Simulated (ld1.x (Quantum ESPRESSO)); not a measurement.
# Pseudopotential generation for nickel: PAW, PBEsol, part 2 of 2

Aim: build the potential from the settings below, then test how well it stands in for the atom: other configurations, scattering, ghost states and the plane-wave cutoff that it needs.

ld1.x (Quantum ESPRESSO) 7.5; PBEsol, scalar-relativistic. Earlier steps stand in the parts before.

## (3) Testing the new file in other configurations

Ni.test.in

```
 &input
   title='Ni', zed=28., rel=1, dft='PBESOL', iswitch=2,
   config='[Ar] 3d8 4s2 4p0'
 /
 &test
   file_pseudo='Ni.UPF', nconf=8,
   configts(1)='3s2 3p6 3d8 4s2 4p0',
   configts(2)='3s2 3p6 3d8 4s1 4p0',
   configts(3)='3s2 3p6 3d8 4s0 4p0',
   configts(4)='3s2 3p6 3d7 4s0 4p0',
   configts(5)='3s2 3p6 3d9 4s0 4p0',
   configts(6)='3s2 3p6 3d9 4s1 4p0',
   configts(7)='3s2 3p6 3d8 4s1.5 4p0',
   configts(8)='3s2 3p6 3d8.5 4s1.5 4p0'
 /
```

The run is started by

```sh
$ ld1.x < Ni.test.in > Ni.test.out
```

Ni.test.out, the pseudopotential blocks:

```text
     ---------------------- Testing the pseudopotential ----------------------

     Ni
     scalar relativistic calculation

     atomic number is 28.00   valence charge is 18.00
     dft =SLA  PW   PSX  PSC   lsd =0 sic =0 latt =0  beta=0.20 tr2=1.0E-14
     mesh =1195 r(mesh) =  98.77016 xmin = -7.00 dx = 0.01250

     n l     nl             e AE (Ry)        e PS (Ry)    De AE-PS (Ry)
     1 0     3S   1( 2.00)       -8.14198       -8.14195       -0.00003
     2 1     3P   1( 6.00)       -5.23711       -5.23707       -0.00004
     3 2     3D   1( 8.00)       -0.65417       -0.65414       -0.00003
     2 0     4S   1( 2.00)       -0.41616       -0.41615       -0.00001
     3 1     4P   1( 0.00)       -0.08762       -0.08762       -0.00001

     eps = 1.3E-15  iter = 11

     Etot =   -3038.473244 Ry,   -1519.236622 Ha,  -41340.534517 eV
     Etotps =  -426.014926 Ry,    -213.007463 Ha,   -5796.228354 eV

     Ekin =     380.536739 Ry,     190.268370 Ha,    5177.466098 eV
     Encl =    -979.110511 Ry,    -489.555256 Ha,  -13321.477149 eV
     Ehrt =     296.362219 Ry,     148.181110 Ha,    4032.213408 eV
     Ecxc =    -123.803374 Ry,     -61.901687 Ha,   -1684.430711 eV
     (Ecc =     -41.036022 Ry,     -20.518011 Ha,    -558.323525 eV)

     ---------------------- End of pseudopotential test ----------------------

     ---------------------- Testing the pseudopotential ----------------------

     Ni
     scalar relativistic calculation

     atomic number is 28.00   valence charge is 18.00
     dft =SLA  PW   PSX  PSC   lsd =0 sic =0 latt =0  beta=0.20 tr2=1.0E-14
     mesh =1195 r(mesh) =  98.77016 xmin = -7.00 dx = 0.01250

     n l     nl             e AE (Ry)        e PS (Ry)    De AE-PS (Ry)
     1 0     3S   1( 2.00)       -8.81180       -8.81181        0.00001
     2 1     3P   1( 6.00)       -5.90798       -5.90798        0.00000
     3 2     3D   1( 8.00)       -1.31961       -1.31959       -0.00002
     2 0     4S   1( 1.00)       -0.96845       -0.96844       -0.00001
     3 1     4P   1( 0.00)       -0.55314       -0.55314       -0.00000

     eps = 1.0E-14  iter = 11

     Etot =   -3037.787020 Ry,   -1518.893510 Ha,  -41331.197968 eV
     Etotps =  -425.328647 Ry,    -212.664324 Ha,   -5786.891050 eV
     dEtot_ae =       0.686224 Ry
     dEtot_ps =       0.686279 Ry,   Delta E=      -0.000056 Ry

     Ekin =     379.789416 Ry,     189.894708 Ha,    5167.298247 eV
     Encl =    -966.435725 Ry,    -483.217862 Ha,  -13149.027896 eV
     Ehrt =     284.723617 Ry,     142.361809 Ha,    3873.862163 eV
     Ecxc =    -123.405956 Ry,     -61.702978 Ha,   -1679.023564 eV
     (Ecc =     -41.036022 Ry,     -20.518011 Ha,    -558.323525 eV)

     ---------------------- End of pseudopotential test ----------------------

     ---------------------- Testing the pseudopotential ----------------------

     Ni
     scalar relativistic calculation

     atomic number is 28.00   valence charge is 18.00
     dft =SLA  PW   PSX  PSC   lsd =0 sic =0 latt =0  beta=0.20 tr2=1.0E-14
     mesh =1195 r(mesh) =  98.77016 xmin = -7.00 dx = 0.01250

     n l     nl             e AE (Ry)        e PS (Ry)    De AE-PS (Ry)
     1 0     3S   1( 2.00)       -9.58546       -9.58553        0.00007
     2 1     3P   1( 6.00)       -6.68239       -6.68244        0.00005
     3 2     3D   1( 8.00)       -2.08291       -2.08290       -0.00001
     2 0     4S   1( 0.00)       -1.57641       -1.57642        0.00001
     3 1     4P   1( 0.00)       -1.08772       -1.08777        0.00004

     eps = 6.0E-15  iter = 11

     Etot =   -3036.518386 Ry,   -1518.259193 Ha,  -41313.937317 eV
     Etotps =  -424.059893 Ry,    -212.029946 Ha,   -5769.628764 eV
     dEtot_ae =       1.954858 Ry
     dEtot_ps =       1.955034 Ry,   Delta E=      -0.000176 Ry

     Ekin =     378.391961 Ry,     189.195981 Ha,    5148.284904 eV
     Encl =    -951.450891 Ry,    -475.725445 Ha,  -12945.148839 eV
     Ehrt =     271.994190 Ry,     135.997095 Ha,    3700.669485 eV
     Ecxc =    -122.995153 Ry,     -61.497577 Ha,   -1673.434314 eV
     (Ecc =     -41.036022 Ry,     -20.518011 Ha,    -558.323525 eV)

     ---------------------- End of pseudopotential test ----------------------

     ---------------------- Testing the pseudopotential ----------------------

     Ni
     scalar relativistic calculation

     atomic number is 28.00   valence charge is 18.00
     dft =SLA  PW   PSX  PSC   lsd =0 sic =0 latt =0  beta=0.20 tr2=1.0E-14
     mesh =1195 r(mesh) =  98.77016 xmin = -7.00 dx = 0.01250

     n l     nl             e AE (Ry)        e PS (Ry)    De AE-PS (Ry)
     1 0     3S   1( 2.00)      -11.04312      -11.04308       -0.00004
     2 1     3P   1( 6.00)       -8.12347       -8.12340       -0.00007
     3 2     3D   1( 7.00)       -3.45662       -3.45656       -0.00005
     2 0     4S   1( 0.00)       -2.43992       -2.43984       -0.00008
     3 1     4P   1( 0.00)       -1.84973       -1.85032        0.00059

     eps = 4.9E-15  iter = 12

     Etot =   -3033.766837 Ry,   -1516.883419 Ha,  -41276.500594 eV
     Etotps =  -421.308212 Ry,    -210.654106 Ha,   -5732.190245 eV
     dEtot_ae =       4.706407 Ry
     dEtot_ps =       4.706714 Ry,   Delta E=      -0.000308 Ry

     Ekin =     375.905151 Ry,     187.952575 Ha,    5114.450127 eV
     Encl =    -925.238543 Ry,    -462.619272 Ha,  -12588.511683 eV
     Ehrt =     249.736158 Ry,     124.868079 Ha,    3397.833532 eV
     Ecxc =    -121.710978 Ry,     -60.855489 Ha,   -1655.962221 eV
     (Ecc =     -41.036022 Ry,     -20.518011 Ha,    -558.323525 eV)

     ---------------------- End of pseudopotential test ----------------------

     ---------------------- Testing the pseudopotential ----------------------

     Ni
     scalar relativistic calculation

     atomic number is 28.00   valence charge is 18.00
     dft =SLA  PW   PSX  PSC   lsd =0 sic =0 latt =0  beta=0.20 tr2=1.0E-14
     mesh =1195 r(mesh) =  98.77016 xmin = -7.00 dx = 0.01250

     n l     nl             e AE (Ry)        e PS (Ry)    De AE-PS (Ry)
     1 0     3S   1( 2.00)       -8.37906       -8.37924        0.00019
     2 1     3P   1( 6.00)       -5.48645       -5.48663        0.00018
     3 2     3D   1( 9.00)       -0.95142       -0.95145        0.00004
     2 0     4S   1( 0.00)       -0.83906       -0.83906        0.00000
     3 1     4P   1( 0.00)       -0.46406       -0.46407        0.00001

     eps = 4.6E-15  iter = 15

     Etot =   -3038.012846 Ry,   -1519.006423 Ha,  -41334.270486 eV
     Etotps =  -425.554439 Ry,    -212.777219 Ha,   -5789.963104 eV
     dEtot_ae =       0.460398 Ry
     dEtot_ps =       0.460487 Ry,   Delta E=      -0.000090 Ry

     Ekin =     379.678490 Ry,     189.839245 Ha,    5165.789027 eV
     Encl =    -972.762089 Ry,    -486.381045 Ha,  -13235.102470 eV
     Ehrt =     291.494365 Ry,     145.747182 Ha,    3965.982873 eV
     Ecxc =    -123.965205 Ry,     -61.982602 Ha,   -1686.632534 eV
     (Ecc =     -41.036022 Ry,     -20.518011 Ha,    -558.323525 eV)

     ---------------------- End of pseudopotential test ----------------------

     ---------------------- Testing the pseudopotential ----------------------

     Ni
     scalar relativistic calculation

     atomic number is 28.00   valence charge is 18.00
     dft =SLA  PW   PSX  PSC   lsd =0 sic =0 latt =0  beta=0.20 tr2=1.0E-14
     mesh =1195 r(mesh) =  98.77016 xmin = -7.00 dx = 0.01250

     n l     nl             e AE (Ry)        e PS (Ry)    De AE-PS (Ry)
     1 0     3S   1( 2.00)       -7.77052       -7.77069        0.00016
     2 1     3P   1( 6.00)       -4.87533       -4.87548        0.00015
     3 2     3D   1( 9.00)       -0.34286       -0.34291        0.00005
     2 0     4S   1( 1.00)       -0.33024       -0.33025        0.00001
     3 1     4P   1( 0.00)       -0.05116       -0.05119        0.00003

     eps = 7.4E-15  iter = 13

     Etot =   -3038.591457 Ry,   -1519.295729 Ha,  -41342.142892 eV
     Etotps =  -426.133114 Ry,    -213.066557 Ha,   -5797.836384 eV
     dEtot_ae =      -0.118213 Ry
     dEtot_ps =      -0.118188 Ry,   Delta E=      -0.000025 Ry

     Ekin =     380.359589 Ry,     190.179795 Ha,    5175.055849 eV
     Encl =    -984.434818 Ry,    -492.217409 Ha,  -13393.918030 eV
     Ehrt =     302.194547 Ry,     151.097273 Ha,    4111.566268 eV
     Ecxc =    -124.252433 Ry,     -62.126216 Ha,   -1690.540471 eV
     (Ecc =     -41.036022 Ry,     -20.518011 Ha,    -558.323525 eV)

     ---------------------- End of pseudopotential test ----------------------

     ---------------------- Testing the pseudopotential ----------------------

     Ni
     scalar relativistic calculation

     atomic number is 28.00   valence charge is 18.00
     dft =SLA  PW   PSX  PSC   lsd =0 sic =0 latt =0  beta=0.20 tr2=1.0E-14
     mesh =1195 r(mesh) =  98.77016 xmin = -7.00 dx = 0.01250

     n l     nl             e AE (Ry)        e PS (Ry)    De AE-PS (Ry)
     1 0     3S   1( 2.00)       -8.46208       -8.46207       -0.00001
     2 1     3P   1( 6.00)       -5.55774       -5.55771       -0.00002
     3 2     3D   1( 8.00)       -0.97270       -0.97267       -0.00003
     2 0     4S   1( 1.50)       -0.68330       -0.68329       -0.00001
     3 1     4P   1( 0.00)       -0.30815       -0.30814       -0.00001

     eps = 6.9E-15  iter =  8

     Etot =   -3038.199279 Ry,   -1519.099640 Ha,  -41336.807037 eV
     Etotps =  -425.740940 Ry,    -212.870470 Ha,   -5792.500580 eV
     dEtot_ae =       0.273965 Ry
     dEtot_ps =       0.273986 Ry,   Delta E=      -0.000022 Ry

     Ekin =     380.239640 Ry,     190.119820 Ha,    5173.423856 eV
     Encl =    -973.092019 Ry,    -486.546010 Ha,  -13239.591394 eV
     Ehrt =     290.721386 Ry,     145.360693 Ha,    3955.465963 eV
     Ecxc =    -123.609947 Ry,     -61.804973 Ha,   -1681.799005 eV
     (Ecc =     -41.036022 Ry,     -20.518011 Ha,    -558.323525 eV)

     ---------------------- End of pseudopotential test ----------------------

     ---------------------- Testing the pseudopotential ----------------------

     Ni
     scalar relativistic calculation

     atomic number is 28.00   valence charge is 18.00
     dft =SLA  PW   PSX  PSC   lsd =0 sic =0 latt =0  beta=0.20 tr2=1.0E-14
     mesh =1195 r(mesh) =  98.77016 xmin = -7.00 dx = 0.01250

     n l     nl             e AE (Ry)        e PS (Ry)    De AE-PS (Ry)
     1 0     3S   1( 2.00)       -7.94228       -7.94234        0.00005
     2 1     3P   1( 6.00)       -5.04274       -5.04279        0.00004
     3 2     3D   1( 8.50)       -0.48586       -0.48586       -0.00000
     2 0     4S   1( 1.50)       -0.37127       -0.37126       -0.00001
     3 1     4P   1( 0.00)       -0.06830       -0.06830        0.00000

     eps = 4.8E-15  iter = 14

     Etot =   -3038.560536 Ry,   -1519.280268 Ha,  -41341.722182 eV
     Etotps =  -426.102202 Ry,    -213.051101 Ha,   -5797.415803 eV
     dEtot_ae =      -0.087292 Ry
     dEtot_ps =      -0.087276 Ry,   Delta E=      -0.000016 Ry

     Ekin =     380.465395 Ry,     190.232698 Ha,    5176.495409 eV
     Encl =    -981.997079 Ry,    -490.998540 Ha,  -13360.750910 eV
     Ehrt =     299.475456 Ry,     149.737728 Ha,    4074.571147 eV
     Ecxc =    -124.045974 Ry,     -62.022987 Ha,   -1687.731449 eV
     (Ecc =     -41.036022 Ry,     -20.518011 Ha,    -558.323525 eV)

     ---------------------- End of pseudopotential test ----------------------
```

Energies count from the reference configuration 3s2 3p6 3d8 4s2 4p0; the error is all-electron less pseudo.

| valence configuration | charge | ΔE all-electron (eV) | error AE − PS (meV) |
| --- | --- | --- | --- |
| 3s2 3p6 3d8 4s1 4p0 | +1 | 9.337 | -0.8 |
| 3s2 3p6 3d8 4s0 4p0 | +2 | 26.597 | -2.4 |
| 3s2 3p6 3d7 4s0 4p0 | +3 | 64.034 | -4.2 |
| 3s2 3p6 3d9 4s0 4p0 | +1 | 6.264 | -1.2 |
| 3s2 3p6 3d9 4s1 4p0 | 0 | -1.608 | -0.3 |
| 3s2 3p6 3d8 4s1.5 4p0 | +0.5 | 3.727 | -0.3 |
| 3s2 3p6 3d8.5 4s1.5 4p0 | 0 | -1.188 | -0.2 |

## (4) Logarithmic derivatives

Taken from the files of the generation run. The phase is arctan(r·u′/u) with u = r·R, unwrapped, with energies in Ry. A pole is an energy at which the radial function vanishes at the test radius. The pseudo phase is shifted by a multiple of π to meet the all-electron one at the reference energy. Levels narrower than the energy grid can be missing from the poles. Left out: s, where the overlap operator is not positive , so their phases aren't trusted. The last column is the largest difference on the grid between −1 and +1 Ry.

| channel | radius (bohr) | reference (Ry) | poles AE | poles PS | window around the reference with phases within 0.05 rad (Ry) | largest difference near zero (rad) |
| --- | --- | --- | --- | --- | --- | --- |
| p | 1.30 | -0.09 | -3.84 | -3.84 | below 4.8 | 0.000 |
| d | 1.30 | -0.65 | 1.19 | 1.19 | the whole range | 0.000 |

Phases (rad) along the scan:

```
E (Ry)    p AE    p PS    d AE    d PS
-10.00   1.238   1.235   1.324   1.324
 -9.52   1.216   1.213   1.317   1.317
 -9.04   1.188   1.184   1.310   1.309
 -8.56   1.150   1.147   1.301   1.301
 -8.08   1.097   1.094   1.292   1.292
 -7.60   1.018   1.014   1.282   1.282
 -7.12   0.883   0.878   1.271   1.271
 -6.64   0.615   0.609   1.258   1.258
 -6.16   0.021   0.016   1.243   1.243
 -5.68  -0.771  -0.772   1.226   1.226
 -5.20  -1.203  -1.203   1.205   1.205
 -4.72  -1.402  -1.402   1.180   1.180
 -4.24  -1.511  -1.511   1.148   1.148
 -3.76  -1.580  -1.581   1.106   1.106
 -3.28  -1.629  -1.630   1.049   1.049
 -2.80  -1.667  -1.667   0.965   0.965
 -2.32  -1.698  -1.698   0.831   0.831
 -1.84  -1.724  -1.724   0.587   0.587
 -1.36  -1.748  -1.748   0.113   0.112
 -0.88  -1.771  -1.771  -0.575  -0.575
 -0.40  -1.793  -1.793  -1.064  -1.064
  0.08  -1.815  -1.815  -1.317  -1.317
  0.56  -1.837  -1.838  -1.458  -1.458
  1.04  -1.861  -1.862  -1.548  -1.548
  1.52  -1.887  -1.888  -1.612  -1.612
  2.00  -1.915  -1.917  -1.662  -1.662
  2.48  -1.947  -1.950  -1.703  -1.704
  2.96  -1.982  -1.989  -1.740  -1.740
  3.44  -2.024  -2.035  -1.775  -1.775
  3.92  -2.074  -2.093  -1.808  -1.809
  4.40  -2.134  -2.166  -1.843  -1.843
  4.88  -2.207  -2.262  -1.879  -1.880
```

## (5) Cutoff and ghost test in a Bessel basis

This step uses the generator's waves and projectors in a separate script. Basis: spherical Bessel functions vanishing at 20 bohr, q² up to the cutoff; potential fixed at the reference.

No cutoffs are read. The overlap operator is not positive in s (lowest eigenvalue -0.105), so the test is not defined there. The ghost test is not conclusive.

## (6) Summary of results

The summary covers parts 1 to 2.

| quantity | value |
| --- | --- |
| cutoffs | not determined |
| bound ghosts | not determined |
| largest test error (AE − PS) | -4.2 meV, for 3s2 3p6 3d7 4s0 4p0 |
| largest phase difference near zero energy, channels read | 0.000 rad |
| lowest eigenvalue of the overlap (Bessel basis) | -0.105 (s) |

In words: The overlap operator is not positive definite in s, so a plane-wave run would break down once the basis is large enough. The worst unpolarised test, 3s2 3p6 3d7 4s0 4p0, is off by 4.2 meV on 64.0 eV; by total energies transferability rates as very good. No cutoffs are read. Ghosts could not be judged. Near zero energy the phases of the channels with partial waves that could be evaluated agree within 0.001 rad. These are tests on the free atom; a crystal test is still owed.

Run time: the run behind this took 2.1 s (wall time) on one thread of Arm Neoverse V1. The machine was shared, so the time is rough.
